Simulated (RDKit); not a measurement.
# One shape, several levels: CH4F3NSi (SMILES CN[Si](F)(F)F)

We compute a comparison of 3 runs (MMFF94, UFF, extended Hückel) of CH4F3NSi. 

The results are computed with RDKit 2026.09.1.

2 further runs of the same task are left out: 2 set aside as unsound or not needed.

## Step 1: Starting point

CH4F3NSi: 10 atoms, total charge 0, spin state singlet. SMILES: `CN[Si](F)(F)F`. Geometry: relaxed at PBE0-D4/def2-TZVP.

Bond lengths: C1–N2 1.451 Å, N2–Si3 1.670 Å, Si3–F4 1.577 Å, Si3–F5 1.575 Å, Si3–F6 1.580 Å, C1–H7 1.093 Å, C1–H8 1.091 Å, C1–H9 1.094 Å, N2–H10 1.007 Å. Some angles: C1–N2–Si3 125.8°, N2–Si3–F4 111.1°, N2–Si3–F5 108.9°, N2–Si3–F6 115.4°, F4–Si3–F5 109.9°, F4–Si3–F6 104.5°, F5–Si3–F6 106.8°, C1–N2–H10 114.9°, Si3–N2–H10 118.5°, N2–C1–H7 111.0°.

## Step 2: The energy at MMFF94 (run 1)

The input, mol.sdf:

```

     RDKit          3D

 10  9  0  0  0  0  0  0  0  0999 V2000
    0.1921   -1.0540    0.9403 C   0  0  0  0  0  0  0  0  0  0  0  0
    0.6095    0.0719    0.1261 N   0  0  0  0  0  0  0  0  0  0  0  0
   -0.3615    0.9245   -0.9313 Si  0  0  0  0  0  4  0  0  0  0  0  0
   -1.1579   -0.0499   -1.8815 F   0  0  0  0  0  0  0  0  0  0  0  0
    0.5426    1.8895   -1.7871 F   0  0  0  0  0  0  0  0  0  0  0  0
   -1.4755    1.8197   -0.2581 F   0  0  0  0  0  0  0  0  0  0  0  0
    0.9248   -1.8635    0.8933 H   0  0  0  0  0  0  0  0  0  0  0  0
   -0.7514   -1.4528    0.5636 H   0  0  0  0  0  0  0  0  0  0  0  0
    0.0419   -0.7791    1.9890 H   0  0  0  0  0  0  0  0  0  0  0  0
    1.5185    0.4426    0.3485 H   0  0  0  0  0  0  0  0  0  0  0  0
  2  1  1  0
  3  2  1  0
  4  3  1  0
  5  3  1  0
  6  3  1  0
  7  1  1  0
  8  1  1  0
  9  1  1  0
 10  2  1  0
M  END
$$$$
```

The input, job.py:

```python
# MMFF94 energy with RDKit
import json
import numpy as np
from rdkit import Chem
from rdkit.Chem import AllChem

molecule = Chem.MolFromMolFile("mol.sdf", removeHs=False)
symbols = [a.GetSymbol() for a in molecule.GetAtoms()]
start = molecule.GetConformer().GetPositions().copy()

props = AllChem.MMFFGetMoleculeProperties(molecule, mmffVariant="MMFF94")
ff = AllChem.MMFFGetMoleculeForceField(molecule, props)
e = ff.CalcEnergy()
g = np.array(ff.CalcGrad()).reshape(-1, 3)
print(f"MMFF94 energy {e:.5f} kcal/mol, gradient norm {np.linalg.norm(g):.4f} kcal/mol/angstrom")
print("atom  type  charge   gradient")
for i, a in enumerate(symbols):
    print(f"{a:<2}{i + 1:<3} {props.GetMMFFAtomType(i):4d} {props.GetMMFFPartialCharge(i):8.4f}  " + " ".join(f"{c:9.4f}" for c in g[i]))
names = ["Bond", "Angle", "StretchBend", "Oop", "Torsion", "VdW", "Ele"]
terms = []
for name in names:
    for other in names:
        getattr(props, f"SetMMFF{other}Term")(other == name)
    terms.append(AllChem.MMFFGetMoleculeForceField(molecule, props).CalcEnergy())
    print(f"{name:<12} {terms[-1]:11.5f} kcal/mol")
json.dump(dict(symbols=symbols, start=start.tolist(), energy=e, gradient=g.tolist(), charges_other=[props.GetMMFFPartialCharge(i) for i in range(len(symbols))], atom_types=[str(props.GetMMFFAtomType(i)) for i in range(len(symbols))], energy_term_names=names, energy_terms=terms), open("results.json", "w"))
```

Command:

```console
python job.py
```

Log:

```text
MMFF94 energy -50.87903 kcal/mol, gradient norm 48.5957 kcal/mol/angstrom
atom  type  charge   gradient
C 1      1   0.2700    -1.5111   -5.9324    3.6753
N 2      8  -0.9770    16.6307   13.3392   -2.9373
Si3     19   1.5800    -0.3521   -8.2155    0.6266
F 4     11  -0.4110     0.9799   19.9465   12.5970
F 5     11  -0.4110   -17.5666   -8.7492   11.5430
F 6     11  -0.4110     4.0335   -6.7309  -23.2227
H 7      5   0.0000    -2.4481   -0.5945   -0.0759
H 8      5   0.0000     2.6792    5.9214   -2.3654
H 9      5   0.0000    -1.3409   -2.9668    0.5401
H 10    23   0.3600    -1.1046   -6.0176   -0.3806
Bond             1.28566 kcal/mol
Angle            2.80039 kcal/mol
StretchBend     -0.52519 kcal/mol
Oop              0.00000 kcal/mol
Torsion          0.45535 kcal/mol
VdW              2.16922 kcal/mol
Ele            -57.06447 kcal/mol
```

Wall time 0.26 s (1 thread of Intel Xeon Platinum 8175M at 2.50GHz (Skylake/Cascade Lake), shared host).

## Step 3: A single-point energy at UFF (run 2)

The input, mol.xyz:

```xyz
10

C      0.192100    -1.054000     0.940300
N      0.609500     0.071900     0.126100
Si    -0.361500     0.924500    -0.931300
F     -1.157900    -0.049900    -1.881500
F      0.542600     1.889500    -1.787100
F     -1.475500     1.819700    -0.258100
H      0.924800    -1.863500     0.893300
H     -0.751400    -1.452800     0.563600
H      0.041900    -0.779100     1.989000
H      1.518500     0.442600     0.348500
```

The input, run.py:

```python
# UFF energy with RDKit
import json
import numpy as np
from rdkit import Chem
from rdkit.Chem import AllChem
from rdkit.Chem import rdDetermineBonds

m = Chem.MolFromXYZFile("mol.xyz")
rdDetermineBonds.DetermineBonds(m, charge=0)
print("perceived SMILES:", Chem.MolToSmiles(Chem.RemoveHs(m)))
symbols = [a.GetSymbol() for a in m.GetAtoms()]
start = m.GetConformer().GetPositions().copy()

ff = AllChem.UFFGetMoleculeForceField(m)
e = ff.CalcEnergy()
g = np.array(ff.CalcGrad()).reshape(-1, 3)
print(f"UFF energy {e:.5f} kcal/mol, gradient norm {np.linalg.norm(g):.4f} kcal/mol/angstrom")
json.dump(dict(symbols=symbols, start=start.tolist(), energy=e, gradient=g.tolist()), open("results.json", "w"))
```

Command:

```console
python run.py
```

Log:

```text
perceived SMILES: CN[Si](F)(F)F
UFF energy 33.08235 kcal/mol, gradient norm 156.4429 kcal/mol/angstrom
```

Wall time 0.26 s (1 thread of Intel Xeon Platinum 8175M at 2.50GHz (Skylake/Cascade Lake), shared host).

## Step 4: The charge distribution at extended Hückel (run 3)

mol.xyz is that of step 3.

The input, ff.py:

```python
import json
import numpy as np
from rdkit import Chem
from rdkit.Chem import AllChem
from rdkit.Chem import rdDetermineBonds
from rdkit.Chem import rdEHTTools

molecule = Chem.MolFromXYZFile("mol.xyz")
symbols = [a.GetSymbol() for a in molecule.GetAtoms()]
start = molecule.GetConformer().GetPositions().copy()

ok, res = rdEHTTools.RunMol(molecule, keepOverlapAndHamiltonianMatrices=True)
if not ok:
    raise RuntimeError("the extended Hueckel run failed")
eps = np.array(res.GetOrbitalEnergies())
nel = res.numElectrons
homo = (nel + 1) // 2 - 1
print(f"{res.numOrbitals} orbitals, {nel} valence electrons, sum of one-electron energies {res.totalEnergy:.4f} eV")
for i in range(max(0, homo - 8), min(len(eps), homo + 6)):
    print(f"{i + 1:4d} {eps[i]:10.4f} eV", "(HOMO)" if i == homo else "(LUMO)" if i == homo + 1 else "")
q = np.array(res.GetAtomicCharges())
print("Mulliken charges:", " ".join(f"{a}{i + 1}={c:+.3f}" for i, (a, c) in enumerate(zip(symbols, q))))
op = res.GetReducedOverlapPopulationMatrix()
pairs = [(k, i, op[i * (i + 1) // 2 + k]) for i in range(len(symbols)) for k in range(i) if abs(op[i * (i + 1) // 2 + k]) > 0.1]
print("reduced overlap populations above 0.1")
for k, i, p in pairs:
    print(f"  {symbols[k]}{k + 1}-{symbols[i]}{i + 1} {p:7.3f}")
json.dump(dict(symbols=symbols, start=start.tolist(), energy=res.totalEnergy * 23.060548, homo=eps[homo], lumo=eps[homo + 1] if homo + 1 < len(eps) else None, orbital_energies=eps.round(4).tolist(), charges_mulliken=q.tolist(), bond_orders=[[k + 1, i + 1, round(p, 4)] for k, i, p in pairs], nel=nel), open("results.json", "w"))
```

Command:

```console
python ff.py
```

Log:

```text
28 orbitals, 38 valence electrons, sum of one-electron energies -828.8587 eV
  11   -18.1011 eV
  12   -17.9887 eV
  13   -17.9446 eV
  14   -17.9138 eV
  15   -16.3990 eV
  16   -15.8241 eV
  17   -15.3404 eV
  18   -14.4734 eV
  19   -12.9615 eV (HOMO)
  20     1.8335 eV (LUMO)
  21     4.4699 eV
  22     5.2716 eV
  23     7.5083 eV
  24    15.1765 eV
Mulliken charges: C1=+0.179 N2=-0.916 Si3=+2.587 F4=-0.704 F5=-0.703 F6=-0.705 H7=+0.006 H8=+0.011 H9=+0.005 H10=+0.241
reduced overlap populations above 0.1
  C1-N2   0.675
  N2-Si3   0.656
  Si3-F4   0.423
  Si3-F5   0.425
  Si3-F6   0.420
  C1-H7   0.790
  C1-H8   0.799
  C1-H9   0.788
  N2-H10   0.727
```

Wall time 0.26 s (1 thread of Intel Xeon Platinum 8175M at 2.50GHz (Skylake/Cascade Lake), shared host).

Atomic charges (e):

```csv
atom,Mulliken
C1,+0.179
N2,-0.916
Si3,+2.587
F4,-0.704
F5,-0.703
F6,-0.705
H7,+0.006
H8,+0.011
H9,+0.005
H10,+0.241
```

## Step 5: The series

```csv
run,level,task,energy (Eh),largest force (eV/Å),wall time
1,MMFF94,energy,-0.081081,1.063,0.26 s
2,UFF,energy,0.052720,3.821,0.26 s
3,extended Hückel,properties,-30.459996,–,0.26 s
```

## Step 6: Outcome

| quantity | value |
| --- | --- |
| run 3: sum of orbital energies | -30.46000 Eh |
| run 3: HOMO energy | -12.96 eV |
| run 3: LUMO energy | 1.83 eV |
| run 3: HOMO–LUMO gap | 14.80 eV |

**Reading.** Force-field and semi-empirical energies have zeros of their own, so their totals don't compare. All runs together took 0.78 s, the longest 0.26 s.
